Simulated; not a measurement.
# Ni3Sn4: from a guess to a relaxed structure, part 3 of 4

Aim: relax a trial structure of Ni3Sn4 and see where it ends.

DFT PBE, scalar-relativistic, plane waves, PAW.

## (4) Full relaxation

The end of the coarse run is made exact in the group found at a tolerance of 0.06 Å and reduced to its primitive cell. The moments had died out, so spin is switched off.

File input.yaml:

```yaml
crystal:
  lattice:
    - [6.0147281422, 0.0, 0.0]
    - [-3.0073640711, 5.208907368, 0.0]
    - [0.0, 0.0, 4.5454892598]
  atoms:
    - { symbol: Ni, position: [0.3333333333, 0.6666666667, 0.8019039064] }
    - { symbol: Ni, position: [0.6666666667, 0.3333333333, 0.8019039064] }
    - { symbol: Ni, position: [0.0, 0.0, 0.2221700471] }
    - { symbol: Sn, position: [0.0, 0.0, 0.7222121005] }
    - { symbol: Sn, position: [0.5, 0.0, 0.2968169099] }
    - { symbol: Sn, position: [0.0, 0.5, 0.2968169099] }
    - { symbol: Sn, position: [0.5, 0.5, 0.2968169099] }
basis:
  ecutwfc: 420
kpoints:
  mp_grid: { grid: [6, 6, 8] }
hamiltonian:
  xc: pbe
scf:
  occupations: { method: gaussian, width: 0.1 }
output:
  forces: true
  stress: true
  eigenvalues: true
  write_density: true
  write_potential: true
  elf: true
  volumetric_format: npy
relax:
  adjacent_minimum: "off"
  f_tol: 0.01
  max_steps: 80
  cell: { stress_tol: 0.05 }
```

On the command line:

```
> dft run input.yaml --threads 4 --pin off --max-ram 8192MiB --backend cpu --events-out ev --progress --plain --runs-dir out
```

The program printed:

```text
Warning: RAYON_NUM_THREADS=4 ignored (pool sized by the plan → 4); use --threads N
Engine: dft, aarch64-unknown-linux-gnu
Pseudopotentials: kind: paw
Pseudopotential: Ni, paw, valence charge 18, recommended cutoff 420 eV (normal), Ni.paw
Pseudopotential: Sn, paw, valence charge 14, recommended cutoff 420 eV (normal), Sn.paw
Functional definition: PBE
  parameter kappa = 0.804
  parameter beta = 0.06672455060314922
  exchange = pbe_x(kappa = kappa, mu = beta*pi^2/3)
  correlation = pbe_c(beta = beta)
Crystal: 7 atoms, lattice volume = 142.411 Å³
Basis set: ecut = 420 eV, 2769 PW (Γ), exchange–correlation on 90×90×64 points (8 copies of the dense FFT grid, shifted against one another)
Bands: 66, of which v1, the nominal top of the filled ones, is band 55 counted from 1 (54 counted from 0)
Symmetry: 12 space group operations
Space group: P6mm (ITA 183), of the structure as read, at distance tolerance 5.2e-5 Å
k-points: 35 of 288 (time reversal used)
Non-local potential: Ni, projectors of the file, l = 0: 3, l = 1: 2, l = 2: 3, l = 3: 1
Non-local potential: Sn, projectors of the file, l = 0: 2, l = 1: 2, l = 2: 2, l = 3: 2
PAW form: soft (Blöchl's): semilocal exchange-correlation on the pseudo side does not see the compensation charge
PAW one-centre angular grid: Ni, 590 points (default); XC on 64 Gauss nodes
PAW one-centre angular grid: Sn, 590 points (default); XC on 64 Gauss nodes
Initial density: superposition of atomic densities (neutral atoms: chi_scale 0, normalization atom), corrected by the library's trained network
Initial wavefunctions: pseudopotential atomic-orbital guess
Functional: x = pbe(κ = 0.804, μ = 0.2195149727645171), c = pbe(β = 0.06672455060314922)
SCF iter   1: F=—  HF=-41613.658814 eV  |F-HF|=—  |Δ(HF+E_count)|=         —  Δρ=1.04e-2  dr2=1.39e-1  ethr=1.77e-3  ⟨swp⟩=6.7  Hψ=9357  notcnv=0  defer=30
preconditioner: auto → Kerker (q_TF=auto, 2.613 Å⁻¹)  [metal: Δε(μ)=0.029 eV  Ē_g=14.707 eV  σ=0.100 eV  W_gap=0.16  n_scr=44 (ndim 8)  ℏωp=28.9 eV  f_vac=0.000  D(μ)=5.02/eV (n_scr^D=44)]
SCF iter   2: F=—  HF=-41613.651221 eV  |F-HF|=—  |Δ(HF+E_count)|=   7.59e-3  Δρ=3.94e-3  dr2=2.71e-2  ethr=1.26e-4  ⟨swp⟩=1.1  Hψ=2664  notcnv=0  defer=32
SCF iter   3: F=—  HF=-41613.649116 eV  |F-HF|=—  |Δ(HF+E_count)|=   2.10e-3  Δρ=9.13e-4  dr2=2.31e-3  ethr=2.46e-5  ⟨swp⟩=1.0  Hψ=2202  notcnv=0  defer=32
SCF iter   4: F=—  HF=-41613.648926 eV  |F-HF|=—  |Δ(HF+E_count)|=   1.90e-4  Δρ=2.73e-4  dr2=1.60e-4  ethr=2.10e-6  ⟨swp⟩=1.6  Hψ=2401  notcnv=0  defer=32
SCF iter   5: F=—  HF=-41613.648894 eV  |F-HF|=—  |Δ(HF+E_count)|=   3.15e-5  Δρ=1.16e-4  dr2=1.59e-5  ethr=1.45e-7  ⟨swp⟩=2.0  Hψ=3800  notcnv=0  defer=32
SCF iter   6: F=—  HF=-41613.648913 eV  |F-HF|=—  |Δ(HF+E_count)|=   1.90e-5  Δρ=5.07e-5  dr2=4.67e-6  ethr=1.45e-8  ⟨swp⟩=2.0  Hψ=4013  notcnv=0  defer=32
SCF iter   7: F=—  HF=-41613.648913 eV  |F-HF|=—  |Δ(HF+E_count)|=   1.41e-7  Δρ=2.04e-5  dr2=4.96e-7  ethr=4.24e-9  ⟨swp⟩=2.1  Hψ=2713  notcnv=0  defer=32
SCF iter   8: F=-41613.648913 eV  HF=-41613.648913 eV  |F-HF|=1.90e-8  |Δ(HF+E_count)|=   1.15e-9  Δρ=5.10e-6  dr2=4.16e-8  ethr=9.09e-11  ⟨swp⟩=14.5  Hψ=17035  notcnv=0
SCF 1 converged in 8 iterations: F = -41613.648913 eV  dr2 = 4.16e-8
relax step   1: F+E_penalty+E_count = -41613.64891299 eV  Δ(F+E_penalty+E_count) = +0.000e0 eV  max|allowed force component| = 1.689e-1 eV/Å  Δτ_max = 0.0000 Å  P = -0.347 GPa  Ω = 142.411 Å³  (8 SCF iters, dr2 threshold 1.00e-7 eV, accepted)
Crystal: 7 atoms, lattice volume = 139.750 Å³
Basis set: ecut = 420 eV, 2715 PW (Γ), exchange–correlation on 90×90×64 points (8 copies of the dense FFT grid, shifted against one another)
Initial density: handed on by an earlier stage of this run
Initial wavefunctions: those handed on with the density
iter 1 solved again at ethr=4.40e-4 eV; its pass at ethr=3.10e-3 eV (dr2=4.84e-1 eV) is discarded
SCF iter   1: F=—  HF=-41613.785343 eV  |F-HF|=—  |Δ(HF+E_count)|=         —  Δρ=2.43e-2  dr2=4.81e-1  ethr=4.40e-4  ⟨swp⟩=1.6  Hψ=11314  notcnv=0
preconditioner: auto → Kerker (q_TF=auto, 2.622 Å⁻¹)  [metal: Δε(μ)=0.056 eV  Ē_g=14.783 eV  σ=0.100 eV  W_gap=0.31  n_scr=44 (ndim 8)  ℏωp=29.1 eV  f_vac=0.000  D(μ)=4.80/eV (n_scr^D=32)]
SCF iter   2: F=—  HF=-41613.707009 eV  |F-HF|=—  |Δ(HF+E_count)|=   7.83e-2  Δρ=1.05e-2  dr2=1.25e-1  ethr=4.38e-4  ⟨swp⟩=2.0  Hψ=2684  notcnv=0
SCF iter   3: F=—  HF=-41613.683965 eV  |F-HF|=—  |Δ(HF+E_count)|=   2.30e-2  Δρ=2.06e-3  dr2=7.98e-3  ethr=1.13e-4  ⟨swp⟩=2.4  Hψ=4403  notcnv=0
SCF iter   4: F=—  HF=-41613.683151 eV  |F-HF|=—  |Δ(HF+E_count)|=   8.14e-4  Δρ=9.58e-4  dr2=1.36e-3  ethr=7.26e-6  ⟨swp⟩=2.0  Hψ=4079  notcnv=0
SCF iter   5: F=—  HF=-41613.682911 eV  |F-HF|=—  |Δ(HF+E_count)|=   2.41e-4  Δρ=3.15e-4  dr2=1.55e-4  ethr=1.24e-6  ⟨swp⟩=2.0  Hψ=2860  notcnv=0
SCF iter   6: F=—  HF=-41613.682908 eV  |F-HF|=—  |Δ(HF+E_count)|=   3.02e-6  Δρ=1.17e-4  dr2=2.42e-5  ethr=1.41e-7  ⟨swp⟩=2.0  Hψ=3108  notcnv=0
SCF iter   7: F=—  HF=-41613.682905 eV  |F-HF|=—  |Δ(HF+E_count)|=   3.01e-6  Δρ=2.51e-5  dr2=9.42e-7  ethr=2.20e-8  ⟨swp⟩=2.0  Hψ=3629  notcnv=0
SCF iter   8: F=-41613.682904 eV  HF=-41613.682905 eV  |F-HF|=3.49e-7  |Δ(HF+E_count)|=   3.91e-8  Δρ=1.89e-5  dr2=4.78e-7  ethr=6.36e-10  ⟨swp⟩=12.0  Hψ=18808  notcnv=0
SCF 2 converged in 8 iterations: F = -41613.682904 eV  dr2 = 4.78e-7
relax step   2: F+E_penalty+E_count = -41613.68290444 eV  Δ(F+E_penalty+E_count) = -3.399e-2 eV  max|allowed force component| = 8.403e-2 eV/Å  Δτ_max = 0.1945 Å  P = +0.557 GPa  Ω = 139.750 Å³  energy of the carried Pulay correction = +9.648e-4 eV  (8 SCF iters, dr2 threshold 7.00e-7 eV, accepted)
Crystal: 7 atoms, lattice volume = 141.208 Å³
Basis set: ecut = 420 eV, 2763 PW (Γ), exchange–correlation on 90×90×64 points (8 copies of the dense FFT grid, shifted against one another)
iter 1 solved again at ethr=8.07e-6 eV; its pass at ethr=3.10e-3 eV (dr2=8.88e-3 eV) is discarded
SCF iter   1: F=—  HF=-41613.688270 eV  |F-HF|=—  |Δ(HF+E_count)|=         —  Δρ=3.16e-3  dr2=9.15e-3  ethr=8.07e-6  ⟨swp⟩=1.9  Hψ=10697  notcnv=0
preconditioner: auto → Kerker (q_TF=auto, 2.617 Å⁻¹)  [metal: Δε(μ)=0.072 eV  Ē_g=14.745 eV  σ=0.100 eV  W_gap=0.39  n_scr=44 (ndim 8)  ℏωp=29.0 eV  f_vac=0.000  D(μ)=4.97/eV (n_scr^D=44)]
SCF iter   2: F=—  HF=-41613.686802 eV  |F-HF|=—  |Δ(HF+E_count)|=   1.47e-3  Δρ=1.52e-3  dr2=2.81e-3  ethr=8.07e-6  ⟨swp⟩=1.0  Hψ=2310  notcnv=0
SCF iter   3: F=—  HF=-41613.686285 eV  |F-HF|=—  |Δ(HF+E_count)|=   5.17e-4  Δρ=2.54e-4  dr2=1.29e-4  ethr=2.56e-6  ⟨swp⟩=2.2  Hψ=4161  notcnv=0
SCF iter   4: F=—  HF=-41613.686280 eV  |F-HF|=—  |Δ(HF+E_count)|=   4.62e-6  Δρ=1.25e-4  dr2=1.88e-5  ethr=1.17e-7  ⟨swp⟩=2.1  Hψ=3549  notcnv=0
SCF iter   5: F=—  HF=-41613.686277 eV  |F-HF|=—  |Δ(HF+E_count)|=   3.37e-6  Δρ=4.34e-5  dr2=2.82e-6  ethr=1.71e-8  ⟨swp⟩=2.0  Hψ=4121  notcnv=0
SCF iter   6: F=-41613.686276 eV  HF=-41613.686277 eV  |F-HF|=2.76e-7  |Δ(HF+E_count)|=   2.96e-7  Δρ=1.59e-5  dr2=4.25e-7  ethr=6.36e-10  ⟨swp⟩=12.0  Hψ=18634  notcnv=0
SCF 3 converged in 6 iterations: F = -41613.686276 eV  dr2 = 4.25e-7
  Residual-converged pass: ⟨swp⟩=1.0  Hψ=2450  notcnv=0  max |occ|·‖R‖ = 7.1e-9 eV (tolerance 1.0e-8 eV)  dr2=4.25e-7  dr2_onsite=7.16e-8  max |Δocc| = 4.9e-11
relax step   3: F+E_penalty+E_count = -41613.68627626 eV  Δ(F+E_penalty+E_count) = -3.372e-3 eV  max|allowed force component| = 5.962e-2 eV/Å  Δτ_max = 0.0249 Å  P = -0.107 GPa  Ω = 141.208 Å³  energy of the carried Pulay correction = +4.339e-4 eV  (6 SCF iters, dr2 threshold 7.00e-7 eV, accepted)
[... 11 lines left out ...]
relax step   4: F+E_penalty+E_count = -41613.68726810 eV  Δ(F+E_penalty+E_count) = -9.918e-4 eV  max|allowed force component| = 2.672e-3 eV/Å  Δτ_max = 0.0227 Å  P = +0.021 GPa  Ω = 140.994 Å³  energy of the carried Pulay correction = +5.115e-4 eV  (7 SCF iters, dr2 threshold 2.22e-7 eV, accepted)
[... 11 lines left out ...]
relax step   5: F+E_penalty+E_count = -41613.68729974 eV  Δ(F+E_penalty+E_count) = -3.164e-5 eV  max|allowed force component| = 7.861e-4 eV/Å  Δτ_max = 0.0071 Å  P = -0.001 GPa  Ω = 141.018 Å³  energy of the carried Pulay correction = +5.029e-4 eV  (7 SCF iters, dr2 threshold 9.63e-9 eV, accepted)
Basis set: ecut = 420 eV, 2763 PW (Γ), exchange–correlation on 80×80×64 points (8 copies of the dense FFT grid, shifted against one another)
Initial wavefunctions: pseudopotential atomic-orbital guess (no wavefunctions were taken with the density)
iter 1 solved again at ethr=4.57e-8 eV; its pass at ethr=3.10e-3 eV (dr2=5.03e-5 eV) is discarded
SCF iter   1: F=—  HF=-41613.686809 eV  |F-HF|=—  |Δ(HF+E_count)|=         —  Δρ=6.68e-5  dr2=1.67e-7  ethr=4.57e-8  ⟨swp⟩=3.9  Hψ=16125  notcnv=0
SCF iter   2: F=—  HF=-41613.686829 eV  |F-HF|=—  |Δ(HF+E_count)|=   2.01e-5  Δρ=3.46e-5  dr2=9.91e-8  ethr=1.52e-10  ⟨swp⟩=2.2  Hψ=4252  notcnv=0
SCF iter   3: F=—  HF=-41613.686837 eV  |F-HF|=—  |Δ(HF+E_count)|=   7.97e-6  Δρ=4.84e-6  dr2=2.56e-9  ethr=9.01e-11  ⟨swp⟩=1.0  Hψ=2310  notcnv=0
SCF iter   4: F=—  HF=-41613.686837 eV  |F-HF|=—  |Δ(HF+E_count)|=   1.37e-7  Δρ=8.25e-7  dr2=6.42e-10  ethr=2.32e-12  ⟨swp⟩=2.0  Hψ=4141  notcnv=0
SCF iter   5: F=—  HF=-41613.686837 eV  |F-HF|=—  |Δ(HF+E_count)|=  9.68e-10  Δρ=4.42e-7  dr2=2.14e-10  ethr=1.00e-12  ⟨swp⟩=1.0  Hψ=2310  notcnv=0
SCF iter   6: F=-41613.686837 eV  HF=-41613.686837 eV  |F-HF|=2.91e-11  |Δ(HF+E_count)|=  2.18e-10  Δρ=7.18e-8  dr2=9.56e-12  ethr=1.00e-12  ⟨swp⟩=5.6  Hψ=11476  notcnv=0
SCF 6 converged in 6 iterations: F = -41613.686837 eV  dr2 = 9.56e-12
relax step   6: F+E_penalty+E_count = -41613.68683680 eV  Δ(F+E_penalty+E_count) = +4.629e-4 eV  max|allowed force component| = 7.823e-4 eV/Å  Δτ_max = 0.0000 Å  P = +0.001 GPa  Ω = 141.018 Å³  stress off target by 5.91e-3 GPa  SCF on the basis re-selected at this cell (its energy is not comparable with the rows above)  (6 SCF iters)
basis re-selected at this cell: Δ(F+E_penalty+E_count) = +4.629e-4 eV, ΔP = +0.001 GPa vs the last step (what re-selecting the basis moved, of the pressure what is left beyond the Pulay correction that the steps carried, after the strain that the cell walked since its last selection, with what the two solves' SCF thresholds leave and, on support functions, any second-order correction that the steps lacked; it is no measure of the basis error at this ecutwfc). The dense FFT grid was sized anew with the basis: this SCF ran on 40×40×32 points, the steps before it on 45×45×32, so part of this shift can come from that change (see relax.cell in the input reference). This SCF's stress stands 5.91e-3 GPa from its target on what of the cell is left free (relax.cell.stress_tol is 5.00e-2 GPa) and its largest allowed force component is 7.82e-4 eV/Å (relax.f_tol is 1.00e-2 eV/Å): within both
SCF converged after 6 iterations
Free energy (F): -41613.686837 eV
Harris-Foulkes:  -41613.686837 eV  (|F-HF|=2.91e-11)
Internal energy: -41613.662144 eV  (E = F + TS)
E sigma→0 (E₀):  -41613.674491 eV
Entropy (-TS):   -0.024692 eV (-3.527 meV/atom)
Fermi energy:    12.498615 eV
--- Per-component energies (eV) ---
  E_band       = -1369.388366
  E_kinetic    = 1601.715777
  E_local      = -16326.750217  (includes V_loc(G=0)·N_el)
  E_nonlocal   = 1806.490284
  E_hartree    = 7652.805879
  E_xc         = -1780.036934
  E_vxc        = -706.294831  (∫ρ·V_xc dr)
  E_paw        = -21463.739350  (= ΣΔE_a)
  E_vpaw       = -3050.162721  (= ΣTr[D̂ρ^β])
  E_aug_tail   = 0.001586  (compensation charges beyond the density's cutoff)
  E_ewald      = -13104.149169
  E_smearing   = -0.024692  (= −TS)
  E_closure    = 0.000000  (closes the sum)
  Σ components = -41613.686837   (vs F -41613.686837, Δ=0.00e0)
--- Forces (eV/Å), atoms counted from 1 ---
  atom   1  Ni     0.00000000     0.00000000    -0.00049412
  atom   2  Ni     0.00000000    -0.00000000    -0.00049412
  atom   3  Ni     0.00000000     0.00000000     0.00067512
  atom   4  Sn     0.00000000     0.00000000     0.00078224
  atom   5  Sn    -0.00000000    -0.00000000    -0.00015643
  atom   6  Sn     0.00000000     0.00000000    -0.00015643
  atom   7  Sn    -0.00000000     0.00000000    -0.00015643
  max |Σ_I F_I| component: 1.86e-7 eV/Å
--- Stress (GPa, compression-positive) ---
       -0.002021       0.000000       0.000000
        0.000000      -0.002021       0.000000
       -0.000000       0.000000       0.005906
  P = ⅓ Tr σ = 0.0006 GPa (0.006 kbar)
--- Band table (eV; the first three rows and the last of 35) ---
  k-point 0: bands = ["-90.4699", "-89.9716", "-89.9715", "-51.1373", "-50.7836", "-50.7836", "-50.5847", "-50.5845", "-50.3088", "-50.3088", "-50.3075", "-50.3075", "-9.3658", "-9.3036", "-9.3036", "-9.1472", "-9.1365", "-9.0704", "-9.0704", "-9.0641", "-9.0641", "-9.0555", "-8.9966", "-8.9966", "-8.9734", "-8.9734", "-8.9273", "-8.9188", "-8.9188", "-8.8649", "-8.8649", "-8.8248", "1.3474", "5.3482", "6.7819", "6.7819", "6.8413", "8.3816", "8.3816", "9.5223", "10.5591", "10.5591", "10.6154", "10.6154", "10.7487", "11.1416", "11.1677", "11.1677", "11.3341", "11.3341", "11.7152", "11.7152", "11.7670", "11.7670", "11.8938", "12.9266", "13.3766", "15.0434", "15.0434", "16.1051", "16.1051", "16.6676", "17.0346", "17.4211", "17.4211", "17.5985"]
  k-point 1: bands = ["-90.4698", "-89.9716", "-89.9715", "-51.1377", "-50.7836", "-50.7836", "-50.5847", "-50.5845", "-50.3088", "-50.3088", "-50.3075", "-50.3075", "-9.3654", "-9.3035", "-9.3035", "-9.1486", "-9.1262", "-9.0699", "-9.0699", "-9.0612", "-9.0612", "-9.0546", "-8.9967", "-8.9967", "-8.9745", "-8.9745", "-8.9275", "-8.9199", "-8.9199", "-8.8644", "-8.8644", "-8.8248", "1.4386", "5.3236", "6.8127", "6.8127", "6.9343", "8.4584", "8.4584", "8.9374", "10.5355", "10.5355", "10.5776", "10.5776", "10.7510", "11.1660", "11.1660", "11.2128", "11.3097", "11.3097", "11.7313", "11.7313", "11.7832", "11.7832", "11.8390", "12.7158", "13.7515", "14.7928", "14.7928", "15.0825", "15.0825", "15.2538", "18.3900", "18.3900", "18.5192", "18.6596"]
  k-point 2: bands = ["-90.4698", "-89.9716", "-89.9715", "-51.1386", "-50.7836", "-50.7836", "-50.5847", "-50.5845", "-50.3088", "-50.3088", "-50.3075", "-50.3075", "-9.3645", "-9.3033", "-9.3033", "-9.1518", "-9.1009", "-9.0686", "-9.0686", "-9.0535", "-9.0535", "-9.0526", "-8.9972", "-8.9972", "-8.9780", "-8.9780", "-8.9278", "-8.9225", "-8.9225", "-8.8631", "-8.8631", "-8.8247", "1.6929", "5.1572", "6.8902", "6.8902", "7.1855", "8.2651", "8.6793", "8.6793", "10.2937", "10.2937", "10.4954", "10.6300", "10.6300", "11.1520", "11.1600", "11.1600", "11.2988", "11.2988", "11.6412", "11.7864", "11.7929", "11.7929", "11.7947", "11.7947", "13.8684", "13.8684", "14.0700", "14.2462", "14.2462", "15.5832", "18.6307", "18.6307", "18.8196", "20.3840"]
  k-point 34: bands = ["-90.4697", "-89.9715", "-89.9715", "-51.1398", "-50.7837", "-50.7837", "-50.5846", "-50.5846", "-50.3089", "-50.3082", "-50.3082", "-50.3074", "-9.2468", "-9.1860", "-9.1860", "-9.0844", "-9.0844", "-9.0710", "-9.0710", "-9.0576", "-9.0529", "-9.0529", "-9.0080", "-8.9996", "-8.9772", "-8.9772", "-8.9596", "-8.9594", "-8.9594", "-8.9560", "-8.9560", "-8.9145", "3.7054", "3.7054", "5.1784", "5.3821", "7.7652", "7.7652", "8.8889", "9.8748", "9.8748", "10.4199", "10.4199", "10.4827", "10.8129", "11.0888", "11.0888", "11.1195", "11.1195", "11.1204", "11.5738", "11.5738", "11.7767", "12.1917", "12.6402", "12.6402", "12.8116", "14.7346", "14.7346", "16.4568", "16.4568", "16.6699", "17.3318", "17.8091", "17.8091", "18.6897"]
--- Relaxed structure (5 steps of the walk, 5 accepted, 1 SCFs on fresh bases) ---
  F+E_penalty+E_count = -41613.68683680 eV   max|allowed force component| = 7.823e-4 eV/Å   (the final SCF, on the basis selected at the relaxed cell)
  cell:  # Å, volume = 141.0178 Å³
    - [5.973791677937657, 0.0, 7.39413670872791e-35]
    - [-2.9868958389688287, 5.173455350010079, 5.307867904904929e-35]
    - [5.587944824839555e-35, 0.0, 4.562922771164447]
  atoms:
    - { symbol: Ni, position: [0.33333333333333326, 0.6666666666666666, 0.7772760355790193] }
    - { symbol: Ni, position: [0.6666666666666667, 0.33333333333333326, 0.7772760355790193] }
    - { symbol: Ni, position: [-1.2441967657197575e-35, -5.061886531162549e-36, 0.2762747465593994] }
    - { symbol: Sn, position: [-4.849705097234814e-36, -1.1224183177795214e-35, 0.7762803020190429] }
    - { symbol: Sn, position: [0.49999999999999994, -5.061886531162549e-36, 0.2771778567878398] }
    - { symbol: Sn, position: [-2.592749553215827e-36, 0.49999999999999994, 0.2771778567878398] }
    - { symbol: Sn, position: [0.49999999999999994, 0.49999999999999994, 0.2771778567878398] }
```

Run time: 68 s. Hardware: 4 threads of Arm Neoverse V1, shared host; peak memory 0.68 GiB.

Step by step:

| step | energy from step 1 (eV/cell) | largest force component (eV/Å) | pressure (GPa) | volume (Å³) |
| --- | --- | --- | --- | --- |
| 1 | 0.0000 | 0.1689 | -0.35 | 142.41 |
| 2 | -0.0340 | 0.0840 | 0.56 | 139.75 |
| 3 | -0.0374 | 0.0596 | -0.11 | 141.21 |
| 4 | -0.0384 | 0.0027 | 0.02 | 140.99 |
| 5 | -0.0384 | 0.0008 | 0.00 | 141.02 |
| 6 | -0.0379 | 0.0008 | 0.00 | 141.02 |

Step 1 is the start. Step 6 repeats the geometry before it on a plane-wave basis chosen anew for that cell, so its energy need not be comparable with the rows above.

|  | before | after | change |
| --- | --- | --- | --- |
| a (Å) | 6.015 | 5.974 | -0.7 % |
| b (Å) | 6.015 | 5.974 | -0.7 % |
| c (Å) | 4.545 | 4.563 | +0.4 % |
| volume (Å³/atom) | 20.34 | 20.15 | -1.0 % |
| shortest distance (Å) | 2.273 | 2.281 | +0.4 % |
| space group (0.01 Å) | P6mm | P6/mmm | changed |

The run keeps the 12 symmetry operations of the start, so it could not have lowered the symmetry.

Density in a lattice plane of the grid's cell (edges 5.97 and 5.97 Å, at 0.276 of the third edge), which holds Ni and Sn.

Ten even steps from '0' (0.16 e/Å³) to '9' (55.97 e/Å³):
```
410000000011110000000024
000000000000000000000001
000000000000000000000000
000000000000000000000000
000000000000000000000000
000000000000000000000000
000000000000000000000000
000000000000000000000000
111000000001111000000001
220000000002220000000002
110000000011110000000011
000000000000000000000000
000000000000000000000000
000000000000000000000000
000000000000000000000000
000000000000000000000000
000000000000000000000000
010000000000000000000000
442000000001111000000001
951000000002220000000015
```
Columns run along the first of these edges and rows up along the second, over one cell in 24 and 20 even steps from the bottom left corner. Atoms in the plane (fractional): Ni at (1.00, 1.00), Sn at (0.50, 1.00), Sn at (0.00, 0.50), Sn at (0.50, 0.50).

ELF in the same plane.

Values, 12 rows by 12 columns:
```
0.37 0.20 0.24 0.32 0.31 0.08 0.08 0.28 0.32 0.24 0.19 0.35
0.17 0.24 0.31 0.32 0.30 0.30 0.30 0.32 0.31 0.24 0.17 0.19
0.31 0.32 0.32 0.34 0.30 0.30 0.34 0.32 0.32 0.31 0.24 0.24
0.30 0.31 0.30 0.30 0.28 0.30 0.30 0.31 0.30 0.32 0.31 0.32
0.08 0.08 0.30 0.30 0.30 0.28 0.08 0.09 0.31 0.32 0.32 0.28
0.00 0.08 0.30 0.34 0.30 0.08 0.00 0.08 0.30 0.34 0.30 0.08
0.08 0.28 0.32 0.32 0.31 0.09 0.08 0.28 0.30 0.30 0.30 0.08
0.30 0.32 0.31 0.32 0.30 0.31 0.30 0.30 0.28 0.30 0.30 0.31
0.31 0.24 0.24 0.31 0.32 0.32 0.34 0.30 0.30 0.34 0.32 0.32
0.17 0.19 0.17 0.24 0.31 0.32 0.30 0.30 0.30 0.32 0.31 0.24
0.37 0.35 0.19 0.24 0.32 0.28 0.08 0.08 0.31 0.32 0.24 0.20
0.71 0.37 0.17 0.31 0.30 0.08 0.00 0.08 0.30 0.31 0.17 0.37
```
Columns run along the first of these edges and rows up along the second, over one cell in 12 and 12 even steps from the bottom left corner. Atoms in the plane (fractional): Ni at (1.00, 1.00), Sn at (0.50, 1.00), Sn at (0.00, 0.50), Sn at (0.50, 0.50).

Both are smooth fields of the valence electrons: close to the nuclei they are not physical.

(Continued in part 4 of 4.)
